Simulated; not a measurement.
# KC: moving one atom along a line

Computed with an electronic-structure code (DFT PBE, scalar-relativistic, plane waves, PAW, unless a step's input says otherwise).

## (1) The system as given

The structure is cubic, space group Fm-3m (No. 225). Conventional cell: a = 6.176 Å, b = 6.176 Å, c = 6.176 Å, α = 90.00°, β = 90.00°, γ = 90.00°. K (site symmetry m-3m) has 6 C at 3.09 Å as nearest neighbours. Around C (site symmetry m-3m) lie 6 K at 3.09 Å.

Structure file:

```xyz
4
Lattice="3.7814 -2.1840 -0.0070 3.7814 2.1840 -0.0070 -2.4990 0.0000 7.1351" Properties=species:S:1:pos:R:3 pbc="T T T"
K     1.9072   -1.0915    5.3443
K     3.1567    1.0915    1.7767
C     0.6412    1.0920    3.5640
C     1.8907   -1.0920   -0.0035
```

It goes back to a database entry, which need not be the stable form.

This cell was relaxed beforehand with the same method: volume 29.44 Å³/atom, gap on the mesh 0.59 eV, site moments up to 2.3 μB.

## (2) The reference cell

Reference values: F = -3568.2016 eV; pressure 0.00 GPa; largest force 0.000 eV/Å; gap on the mesh 0.59 eV. It was computed beforehand with the settings of the runs below.

## (3) The scan: moving one atom along a line

Atom 3 (C) is moved by x along the Cartesian unit vector (0.000, 0.000, 1.000); the cell and all other atoms stay fixed. Forces below are components along that vector, summed over the moved atoms. In a periodic cell its images move with it.

## (4) Point x = -0.300 Å

Contents of input.yaml:

```yaml
crystal:
  lattice:
    - [3.78143364, -2.1839643904, -0.0070473359]
    - [3.78143364, 2.1839643904, -0.0070473359]
    - [-2.4989640339, 0.0, 7.1351139043]
  atoms:
    - { symbol: K, position: [0.749892325, 0.250107675, 0.75], spin: 0.11 }
    - { symbol: K, position: [0.250107675, 0.749892325, 0.25], spin: 0.11 }
    - { symbol: C, position: [-0.0139020049, 0.4860979951, 0.4579269584], spin: 2.54 }
    - { symbol: C, position: [0.5, 0.0, 0.0], spin: 2.54 }
basis:
  ecutwfc: 420
kpoints:
  mp_grid: { grid: [10, 10, 6] }
hamiltonian:
  xc: pbe
scf:
  occupations: { method: gaussian, width: 0.05 }
output:
  forces: true
  stress: true
  eigenvalues: true
  populations: true
magnetization:
  spin_polarized: true
```

Launch:

```
$ dft run input.yaml --threads 1 --pin off --max-ram 2560MiB --backend cpu --events-out ev --progress --plain --runs-dir out
```

Q: Estimate wall time and peak memory on 1 thread of AMD EPYC 7R13 (Zen 3), shared host.

About 2.5 min, with a peak of 1.3 GiB.
